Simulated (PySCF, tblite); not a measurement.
# C₅H₅Cl₃, a complex of two parts: infrared bands, interaction energy, NMR shifts and core binding energies, part 2 of 3

tblite 0.8.0 and PySCF 2.14.0. Atoms count from 0, parts from 1. Earlier steps stand in the parts before.

## 5. Shielding tensors: PBE0/pcSseg-1

Job settings and geometry (Å):

```
{"job": {"kind": "nmr", "xc": "PBE0", "basis": "pcSseg-1"}, "charge": 0, "multiplicity": 1, "parts": [{"atoms": "0-7", "charge": 0, "multiplicity": 1}, {"atoms": "8-12", "charge": 0, "multiplicity": 1}]}
C      0.996207     0.308872    -0.568423
C      0.680871    -0.850988    -0.001779
C     -0.667198    -0.244870     0.481878
C     -0.347591     0.913820    -0.080091
H      1.821802     0.693165    -1.133084
H      1.126489    -1.824582     0.069774
H     -1.495373    -0.637485     1.037197
H     -0.803558     1.878151    -0.181468
Cl     2.085434    -0.603775     4.301234
C      2.113095     0.320504     2.795067
Cl     1.186010     1.814998     2.972743
Cl     3.779277     0.692397     2.334803
H      1.658897    -0.274179     1.994164
```

With the program's defaults for keys left out, this is: GIAO PBE0/pcSseg-1 NMR shielding, non-relativistic, gas phase.

Standard output:

```text
coarse grid: 13408 points
cycle   1  E = -1573.0653548088  dE =  1.118e+00  |g| = 5.668e-01  |ddm| = 3.403e+00
cycle   2  E = -1572.9317309559  dE =  1.336e-01  |g| = 9.741e-01  |ddm| = 1.278e+00
cycle   3  E = -1573.1486466096  dE = -2.169e-01  |g| = 7.852e-02  |ddm| = 7.787e-01
cycle   4  E = -1573.1497176359  dE = -1.071e-03  |g| = 4.478e-02  |ddm| = 1.087e-01
cycle   5  E = -1573.1501513538  dE = -4.337e-04  |g| = 1.683e-02  |ddm| = 4.882e-02
cycle   6  E = -1573.1502189335  dE = -6.758e-05  |g| = 4.613e-03  |ddm| = 1.708e-02
cycle   7  E = -1573.1502242973  dE = -5.364e-06  |g| = 7.432e-04  |ddm| = 4.551e-03
final grid: 118144 points
cycle   8  E = -1573.1967972797  dE = -3.858e-05  |g| = 7.337e-03  |ddm| = 3.132e-02
cycle   9  E = -1573.1967932226  dE =  4.057e-06  |g| = 7.949e-03  |ddm| = 1.369e-02
cycle  10  E = -1573.1968083528  dE = -1.513e-05  |g| = 1.747e-03  |ddm| = 7.848e-03
cycle  11  E = -1573.1968089644  dE = -6.116e-07  |g| = 5.101e-04  |ddm| = 1.765e-03
cycle  12  E = -1573.1968090261  dE = -6.175e-08  |g| = 1.085e-04  |ddm| = 4.584e-04
cycle  13  E = -1573.1968090286  dE = -2.441e-09  |g| = 4.841e-05  |ddm| = 1.310e-04
cycle  14  E = -1573.1968090292  dE = -5.916e-10  |g| = 5.586e-06  |ddm| = 4.165e-05
converged SCF energy = -1573.1968090292

GIAO shielding tensors (ppm)
atom      isotropic    diamagn.    paramagn.     s11        s22        s33       span
  0 C       33.740     250.397    -216.656    -97.687     78.229    120.679    218.366
  1 C       40.566     250.928    -210.362    -88.179     88.639    121.237    209.416
  2 C       41.806     249.097    -207.292    -87.875     92.988    120.304    208.179
  3 C       37.284     249.465    -212.180    -94.692     87.250    119.294    213.987
  4 H       25.627      30.662      -5.035     20.116     26.522     30.242     10.125
  5 H       25.933      30.520      -4.587     20.525     26.842     30.432      9.906
  6 H       26.068      30.594      -4.526     21.027     27.262     29.914      8.887
  7 H       25.972      30.704      -4.732     20.913     27.092     29.910      8.997
  8 Cl     551.240    1142.494    -591.254    199.856    488.952    964.912    765.056
  9 C       79.360     240.952    -161.592     43.884     96.005     98.190     54.306
 10 Cl     527.894    1144.561    -616.667    199.040    451.011    933.632    734.592
 11 Cl     548.353    1143.180    -594.827    192.164    486.408    966.486    774.322
 12 H       21.891      24.287      -2.395     18.697     19.943     27.034      8.337

== part 1 alone, relaxed ==
coarse grid: 6824 points
cycle   1  E = -154.4174635399  dE =  6.421e-01  |g| = 2.907e-01  |ddm| = 2.595e+00
cycle   2  E = -154.4189832251  dE = -1.520e-03  |g| = 2.888e-01  |ddm| = 6.600e-01
cycle   3  E = -154.4403769218  dE = -2.139e-02  |g| = 2.040e-02  |ddm| = 2.796e-01
cycle   4  E = -154.4404670290  dE = -9.011e-05  |g| = 3.877e-03  |ddm| = 2.242e-02
cycle   5  E = -154.4404702109  dE = -3.182e-06  |g| = 5.740e-04  |ddm| = 4.665e-03
final grid: 66320 points
cycle   6  E = -154.4661098812  dE = -1.409e-05  |g| = 5.542e-03  |ddm| = 2.583e-02
cycle   7  E = -154.4661082197  dE =  1.662e-06  |g| = 6.239e-03  |ddm| = 1.135e-02
cycle   8  E = -154.4661180435  dE = -9.824e-06  |g| = 9.340e-04  |ddm| = 5.753e-03
cycle   9  E = -154.4661182503  dE = -2.068e-07  |g| = 2.540e-04  |ddm| = 9.048e-04
cycle  10  E = -154.4661182655  dE = -1.518e-08  |g| = 6.661e-05  |ddm| = 2.227e-04
cycle  11  E = -154.4661182665  dE = -1.009e-09  |g| = 2.370e-05  |ddm| = 6.885e-05
cycle  12  E = -154.4661182666  dE = -1.375e-10  |g| = 9.381e-07  |ddm| = 1.776e-05
converged SCF energy = -154.4661182666

GIAO shielding tensors (ppm)
atom      isotropic    diamagn.    paramagn.     s11        s22        s33       span
  0 C       40.265     250.611    -210.345    -89.071     92.242    117.626    206.697
  1 C       40.242     250.614    -210.372    -89.116     92.253    117.589    206.705
  2 C       40.240     250.620    -210.379    -89.176     92.295    117.601    206.777
  3 C       40.229     250.615    -210.386    -89.173     92.250    117.610    206.783
  4 H       26.054      30.999      -4.945     21.564     28.147     28.451      6.887
  5 H       26.052      30.997      -4.945     21.560     28.146     28.450      6.890
  6 H       26.051      30.999      -4.948     21.557     28.146     28.449      6.893
  7 H       26.053      31.001      -4.948     21.557     28.150     28.453      6.896

== part 2 alone, relaxed ==
coarse grid: 6584 points
cycle   1  E = -1418.6387875041  dE =  4.588e-01  |g| = 5.066e-01  |ddm| = 2.135e+00
cycle   2  E = -1418.4997214906  dE =  1.391e-01  |g| = 9.541e-01  |ddm| = 1.116e+00
cycle   3  E = -1418.7064846971  dE = -2.068e-01  |g| = 3.413e-02  |ddm| = 6.900e-01
cycle   4  E = -1418.7067260245  dE = -2.413e-04  |g| = 1.485e-02  |ddm| = 5.011e-02
cycle   5  E = -1418.7067728103  dE = -4.679e-05  |g| = 1.164e-03  |ddm| = 1.603e-02
cycle   6  E = -1418.7067731179  dE = -3.077e-07  |g| = 3.750e-04  |ddm| = 2.234e-03
final grid: 51824 points
cycle   7  E = -1418.7276948978  dE = -2.174e-05  |g| = 5.260e-03  |ddm| = 1.221e-02
cycle   8  E = -1418.7276911125  dE =  3.785e-06  |g| = 5.777e-03  |ddm| = 7.169e-03
cycle   9  E = -1418.7276984319  dE = -7.319e-06  |g| = 1.737e-03  |ddm| = 5.303e-03
cycle  10  E = -1418.7276990836  dE = -6.517e-07  |g| = 9.311e-05  |ddm| = 1.483e-03
cycle  11  E = -1418.7276990855  dE = -1.978e-09  |g| = 1.875e-05  |ddm| = 1.203e-04
cycle  12  E = -1418.7276990856  dE = -7.390e-11  |g| = 3.329e-06  |ddm| = 1.994e-05
converged SCF energy = -1418.7276990856

GIAO shielding tensors (ppm)
atom      isotropic    diamagn.    paramagn.     s11        s22        s33       span
  0 Cl     536.514    1144.484    -607.970    180.145    468.091    961.306    781.161
  1 C       81.690     241.779    -160.089     43.305    100.870    100.895     57.590
  2 Cl     536.425    1144.484    -608.058    179.995    467.883    961.398    781.403
  3 Cl     536.480    1144.483    -608.003    180.121    467.943    961.377    781.256
  4 H       24.164      26.239      -2.075     22.295     22.297     27.899      5.604
```

Wall time 29 s (1 thread of Arm Neoverse V2, shared host); peak memory 0.77 GiB.

Shifts follow as δ = σ(reference) − σ, with reference shieldings (ppm) from runs at the same level and on the same kind of geometry: ¹H TMS 31.72, ¹³C TMS 186.9, ³⁵Cl HCl 950. The references are single molecules in the gas phase.

```csv
atoms,environment,σ (ppm),δ (ppm)
C0,"carbon bonded to 2 C, H",33.7,153.2
C3,"carbon bonded to 2 C, H",37.3,149.6
C1,"carbon bonded to 2 C, H",40.6,146.4
C2,"carbon bonded to 2 C, H",41.8,145.1
C9,"carbon bonded to 3 Cl, H",79.4,107.6
H12,hydrogen on a carbon bonded to 3 Cl,21.89,9.83
H4,hydrogen on a carbon bonded to 2 C,25.63,6.09
H5,hydrogen on a carbon bonded to 2 C,25.93,5.78
H7,hydrogen on a carbon bonded to 2 C,25.97,5.75
H6,hydrogen on a carbon bonded to 2 C,26.07,5.65
Cl10,chlorine bonded to C,528,422
Cl11,chlorine bonded to C,548,401
Cl8,chlorine bonded to C,551,399
```

The run also stored atomic charges by several schemes (e):

```
atoms  Mulliken    IAO  Hirshfeld  ESP fit
   C0     -0.05  -0.15      -0.04    -0.11
   C1     -0.16  -0.18      -0.05    -0.18
   C2     -0.08  -0.16      -0.05    -0.18
   C3     -0.06  -0.15      -0.05    -0.16
  Cl8     -0.02  -0.03      -0.05     0.04
   C9     -0.23  -0.12       0.05    -0.46
 Cl10     -0.02  -0.03      -0.03     0.05
 Cl11     -0.03  -0.03      -0.04     0.03
```

Mayer bond orders: C0–C1 1.86, C1–C2 0.90, C2–C3 1.88, C3–C0 0.90, Cl8–C9 1.02, C9–Cl10 1.02, C9–Cl11 1.02.

Ring of atoms C0, C1, C2, C3: NICS(0) 30.1, NICS(1) 19.4, NICS(1)zz 59.5 ppm (means of both faces).


What binding changes (parts relaxed alone, same level, their own basis):

| atom | σ alone (ppm) | σ in the cluster | shift on binding (ppm) |
| --- | --- | --- | --- |
| Cl8 | 536.51 | 551.24 | -14.73 |
| Cl11 | 536.48 | 548.35 | -11.87 |
| Cl10 | 536.43 | 527.89 | +8.53 |
| C0 | 40.27 | 33.74 | +6.53 |
| C3 | 40.23 | 37.28 | +2.94 |
| H12 | 24.16 | 21.89 | +2.27 |
| H4 | 26.05 | 25.63 | +0.43 |
| H5 | 26.05 | 25.93 | +0.12 |
| H7 | 26.05 | 25.97 | +0.08 |

## 6. Core holes by ΔSCF: SCAN, X2C

The job, as its differences from that of step 5:

```diff
@@ -1,2 +1,2 @@
-{"job": {"kind": "nmr", "xc": "PBE0", "basis": "pcSseg-1"}, "charge": 0, "multiplicity": 1, "parts": [{"atoms": "0-7", "charge": 0, "multiplicity": 1}, {"atoms": "8-12", "charge": 0, "multiplicity": 1}]}
+{"job": {"kind": "xps", "holes": 3}, "charge": 0, "multiplicity": 1, "parts": [{"atoms": "0-7", "charge": 0, "multiplicity": 1}, {"atoms": "8-12", "charge": 0, "multiplicity": 1}]}
 C      0.996207     0.308872    -0.568423
```

With the program's defaults for keys left out, this is: delta-SCF UKS SCAN, pcX-2 on the ionised atom, pcseg-1 elsewhere, spin-free X2C.

Standard output:

```text
ground state, core basis on atom 0 (C), 180 functions
  cycle   1  E = -1577.70241862  |g| = 5.34e-01
  cycle   2  E = -1577.56668745  |g| = 9.15e-01
  cycle   3  E = -1577.77308301  |g| = 1.50e-01
  cycle   4  E = -1577.77829150  |g| = 5.69e-02
  cycle   5  E = -1577.77880514  |g| = 3.66e-02
  cycle   6  E = -1577.77914872  |g| = 8.93e-03
  cycle   7  E = -1577.77916935  |g| = 1.14e-03
  cycle   8  E = -1577.77917145  |g| = 6.42e-04
  cycle   9  E = -1577.77917145  |g| = 4.59e-04
  E(ground) = -1577.79824859 Eh
hole in C 1s of atom 0
  cycle   1  E = -1566.50888141  |g| = 1.51e+00
  cycle   2  E = -1564.42259382  |g| = 2.23e+00
  cycle   3  E = -1566.84503292  |g| = 6.30e-01
  cycle   4  E = -1566.99679406  |g| = 4.45e-01
  cycle   5  E = -1567.07826763  |g| = 2.15e-01
  cycle   6  E = -1567.09619147  |g| = 1.03e-01
  cycle   7  E = -1567.10173568  |g| = 3.32e-02
  cycle   8  E = -1567.10278171  |g| = 1.80e-02
  cycle   9  E = -1567.10339438  |g| = 1.57e-02
  cycle  10  E = -1567.10389783  |g| = 1.62e-02
  cycle  11  E = -1567.10426956  |g| = 1.63e-02
  cycle  12  E = -1567.10475280  |g| = 1.61e-02
  cycle  13  E = -1567.10557078  |g| = 1.50e-02
  cycle  14  E = -1567.10639491  |g| = 1.39e-02
  cycle  15  E = -1567.10621420  |g| = 9.84e-03
  cycle  16  E = -1567.10574980  |g| = 1.60e-02
  cycle  17  E = -1567.10656547  |g| = 6.25e-03
  cycle  18  E = -1567.10663059  |g| = 3.35e-03
  cycle  19  E = -1567.10663434  |g| = 2.81e-03
  cycle  20  E = -1567.10662315  |g| = 3.25e-03
  cycle  21  E = -1567.10664431  |g| = 1.37e-03
  cycle  22  E = -1567.10664463  |g| = 9.30e-04
  cycle  23  E = -1567.10664558  |g| = 2.46e-04
  E(ion) = -1567.12272682 Eh   <S^2> = 1.3108   hole on atom = 1.000   binding energy = 290.496 eV
ground state, core basis on atom 1 (C), 180 functions
  cycle   1  E = -1577.77888323  |g| = 6.60e-02
  cycle   2  E = -1577.77655698  |g| = 9.79e-02
  cycle   3  E = -1577.77878694  |g| = 4.03e-02
  cycle   4  E = -1577.77924334  |g| = 4.08e-03
  cycle   5  E = -1577.77924917  |g| = 1.45e-03
  cycle   6  E = -1577.77924888  |g| = 6.49e-04
  cycle   7  E = -1577.77925105  |g| = 3.22e-04
  E(ground) = -1577.79835491 Eh
hole in C 1s of atom 1
  cycle   1  E = -1566.51013983  |g| = 1.51e+00
  cycle   2  E = -1564.50738442  |g| = 2.20e+00
  cycle   3  E = -1566.86689945  |g| = 6.07e-01
  cycle   4  E = -1566.99202249  |g| = 4.55e-01
  cycle   5  E = -1567.07866918  |g| = 1.98e-01
  cycle   6  E = -1567.09401050  |g| = 9.56e-02
  cycle   7  E = -1567.09911702  |g| = 3.22e-02
  cycle   8  E = -1567.10036541  |g| = 1.80e-02
  cycle   9  E = -1567.10108121  |g| = 1.85e-02
  cycle  10  E = -1567.10170624  |g| = 1.95e-02
  cycle  11  E = -1567.10183290  |g| = 1.95e-02
  cycle  12  E = -1567.10251682  |g| = 1.88e-02
  cycle  13  E = -1567.10431126  |g| = 1.60e-02
  cycle  14  E = -1567.10459255  |g| = 1.09e-02
  cycle  15  E = -1567.10414347  |g| = 1.40e-02
  cycle  16  E = -1567.10472344  |g| = 5.47e-03
  cycle  17  E = -1567.10478167  |g| = 5.03e-03
  cycle  18  E = -1567.10478701  |g| = 4.32e-03
  cycle  19  E = -1567.10478294  |g| = 3.42e-03
  cycle  20  E = -1567.10477288  |g| = 4.49e-03
  cycle  21  E = -1567.10480467  |g| = 6.27e-04
  cycle  22  E = -1567.10480440  |g| = 2.58e-04
  E(ion) = -1567.12096960 Eh   <S^2> = 1.3456   hole on atom = 1.000   binding energy = 290.546 eV
ground state, core basis on atom 9 (C), 180 functions
  cycle   1  E = -1577.78443237  |g| = 6.43e-02
  cycle   2  E = -1577.78351264  |g| = 6.55e-02
  cycle   3  E = -1577.78395333  |g| = 5.19e-02
  cycle   4  E = -1577.78468136  |g| = 1.21e-02
  cycle   5  E = -1577.78471522  |g| = 3.62e-03
  cycle   6  E = -1577.78472024  |g| = 5.61e-04
  cycle   7  E = -1577.78472363  |g| = 2.56e-04
  E(ground) = -1577.80156654 Eh
hole in C 1s of atom 9
  cycle   1  E = -1566.35682708  |g| = 1.52e+00
  cycle   2  E = -1559.28828614  |g| = 3.51e+00
  cycle   3  E = -1564.87754435  |g| = 1.26e+00
  cycle   4  E = -1562.55317468  |g| = 1.81e+00
  cycle   5  E = -1566.85590203  |g| = 4.38e-01
  cycle   6  E = -1566.92931137  |g| = 1.80e-01
  cycle   7  E = -1566.92191085  |g| = 1.93e-01
  cycle   8  E = -1566.94899933  |g| = 5.86e-02
  cycle   9  E = -1566.95127781  |g| = 4.68e-02
  cycle  10  E = -1566.95193968  |g| = 3.73e-02
  cycle  11  E = -1566.95158348  |g| = 4.06e-02
  cycle  12  E = -1566.95329725  |g| = 1.23e-02
  cycle  13  E = -1566.95358973  |g| = 9.55e-03
  cycle  14  E = -1566.95354487  |g| = 9.89e-03
  cycle  15  E = -1566.95314882  |g| = 5.91e-03
  cycle  16  E = -1566.95282670  |g| = 1.44e-02
  cycle  17  E = -1566.95293787  |g| = 9.89e-03
  cycle  18  E = -1566.95303887  |g| = 2.27e-03
  cycle  19  E = -1566.95304371  |g| = 2.58e-03
  cycle  20  E = -1566.95304704  |g| = 1.40e-03
  cycle  21  E = -1566.95304877  |g| = 1.24e-03
  cycle  22  E = -1566.95305159  |g| = 7.27e-04
  cycle  23  E = -1566.95305545  |g| = 4.26e-04
  E(ion) = -1566.96178394 Eh   <S^2> = 0.9568   hole on atom = 1.000   binding energy = 294.966 eV

== part 1 alone, relaxed ==
ground state, core basis on atom 0 (C), 107 functions
  cycle   1  E = -154.59706051  |g| = 3.91e-01
  cycle   2  E = -154.57700583  |g| = 4.78e-01
  cycle   3  E = -154.63877757  |g| = 3.25e-02
  cycle   4  E = -154.63890813  |g| = 2.10e-02
  cycle   5  E = -154.63895483  |g| = 1.66e-02
  cycle   6  E = -154.63903214  |g| = 1.47e-03
  cycle   7  E = -154.63903325  |g| = 6.45e-04
  cycle   8  E = -154.63903308  |g| = 1.37e-04
  E(ground) = -154.64489377 Eh
hole in C 1s of atom 0
  cycle   1  E = -143.38604798  |g| = 1.51e+00
  cycle   2  E = -142.49724590  |g| = 1.96e+00
  cycle   3  E = -143.87076609  |g| = 4.47e-01
  cycle   4  E = -143.93106337  |g| = 2.65e-01
  cycle   5  E = -143.96476367  |g| = 7.76e-02
  cycle   6  E = -143.96685388  |g| = 5.27e-02
  cycle   7  E = -143.96880831  |g| = 1.92e-02
  cycle   8  E = -143.96975272  |g| = 1.91e-02
  cycle   9  E = -143.96995845  |g| = 1.82e-02
  cycle  10  E = -143.97071880  |g| = 1.93e-02
  cycle  11  E = -143.97140231  |g| = 1.91e-02
  cycle  12  E = -143.97257790  |g| = 1.87e-02
  cycle  13  E = -143.97325859  |g| = 1.35e-02
  cycle  14  E = -143.97391201  |g| = 1.35e-02
  cycle  15  E = -143.97400121  |g| = 1.01e-02
  cycle  16  E = -143.97408402  |g| = 6.50e-03
  cycle  17  E = -143.97354373  |g| = 1.37e-02
  cycle  18  E = -143.97405346  |g| = 4.55e-03
  cycle  19  E = -143.97411362  |g| = 1.45e-03
  cycle  20  E = -143.97411339  |g| = 1.28e-03
  cycle  21  E = -143.97411653  |g| = 3.81e-04
  E(ion) = -143.97703228 Eh   <S^2> = 1.3532   hole on atom = 1.000   binding energy = 290.287 eV
ground state, core basis on atom 1 (C), 107 functions
  cycle   1  E = -154.63871065  |g| = 6.44e-02
  cycle   2  E = -154.63686314  |g| = 8.79e-02
  cycle   3  E = -154.63849903  |g| = 4.27e-02
  cycle   4  E = -154.63901288  |g| = 2.52e-03
  cycle   5  E = -154.63901389  |g| = 1.18e-03
  cycle   6  E = -154.63901479  |g| = 6.26e-04
  cycle   7  E = -154.63901520  |g| = 2.30e-04
  E(ground) = -154.64489462 Eh
hole in C 1s of atom 1
  cycle   1  E = -143.38597123  |g| = 1.51e+00
  cycle   2  E = -142.49572681  |g| = 1.96e+00
  cycle   3  E = -143.87096675  |g| = 4.46e-01
  cycle   4  E = -143.93098296  |g| = 2.64e-01
  cycle   5  E = -143.96455075  |g| = 7.83e-02
  cycle   6  E = -143.96667990  |g| = 5.30e-02
  cycle   7  E = -143.96863417  |g| = 1.90e-02
  cycle   8  E = -143.96955430  |g| = 1.87e-02
  cycle   9  E = -143.96979164  |g| = 1.76e-02
  cycle  10  E = -143.97037049  |g| = 1.87e-02
  cycle  11  E = -143.97068612  |g| = 1.84e-02
  cycle  12  E = -143.97321106  |g| = 1.72e-02
  cycle  13  E = -143.97203766  |g| = 1.73e-02
  cycle  14  E = -143.97315819  |g| = 1.44e-02
  cycle  15  E = -143.97315448  |g| = 2.14e-02
  cycle  16  E = -143.97356746  |g| = 1.30e-02
  cycle  17  E = -143.97370594  |g| = 6.60e-03
  cycle  18  E = -143.97379554  |g| = 3.91e-03
  cycle  19  E = -143.97378318  |g| = 4.05e-03
  cycle  20  E = -143.97381686  |g| = 1.66e-03
  cycle  21  E = -143.97382409  |g| = 3.53e-04
  E(ion) = -143.97706934 Eh   <S^2> = 1.3522   hole on atom = 1.000   binding energy = 290.286 eV

== part 2 alone, relaxed ==
ground state, core basis on atom 1 (C), 104 functions
  cycle   1  E = -1423.12652483  |g| = 4.06e-01
  cycle   2  E = -1423.00292201  |g| = 8.36e-01
  cycle   3  E = -1423.16656556  |g| = 5.21e-02
  cycle   4  E = -1423.16719887  |g| = 2.09e-02
  cycle   5  E = -1423.16731884  |g| = 3.68e-03
  cycle   6  E = -1423.16732166  |g| = 1.19e-03
  cycle   7  E = -1423.16732159  |g| = 1.73e-04
  E(ground) = -1423.17551461 Eh
hole in C 1s of atom 1
  cycle   1  E = -1411.72761328  |g| = 1.51e+00
  cycle   2  E = -1409.77531577  |g| = 2.55e+00
  cycle   3  E = -1412.19184519  |g| = 5.09e-01
  cycle   4  E = -1412.28985284  |g| = 2.17e-01
  cycle   5  E = -1412.31199797  |g| = 2.68e-02
  cycle   6  E = -1412.31232673  |g| = 9.63e-03
  cycle   7  E = -1412.31242154  |g| = 4.38e-03
  cycle   8  E = -1412.31245954  |g| = 2.36e-03
  cycle   9  E = -1412.31247171  |g| = 9.52e-04
  cycle  10  E = -1412.31247155  |g| = 6.53e-04
  cycle  11  E = -1412.31247504  |g| = 9.40e-05
  E(ion) = -1412.31153060 Eh   <S^2> = 0.7979   hole on atom = 1.000   binding energy = 295.624 eV
```

Wall time 63 s (1 thread of Arm Neoverse V2, shared host); peak memory 0.46 GiB.

The holes in one table. −ε is the ground-state orbital energy:

| hole | stands for | environment | ΔSCF (eV) | −ε (eV) | ⟨S²⟩ |
| --- | --- | --- | --- | --- | --- |
| C1s on C0 | C0 | carbon bonded to 2 C, H | 290.50 (doubtful) | 274.3 | 1.311 |
| C1s on C1 | C1 | carbon bonded to 2 C, H | 290.55 (doubtful) | 274.3 | 1.346 |
| C1s on C9 | C9 | carbon bonded to 3 Cl, H | 294.97 (doubtful) | 278.6 | 0.957 |

Doubtful: the ion did not converge, its hole moved, or its ⟨S²⟩ is well above 0.75.

(Part 2 of 3 ends here.)
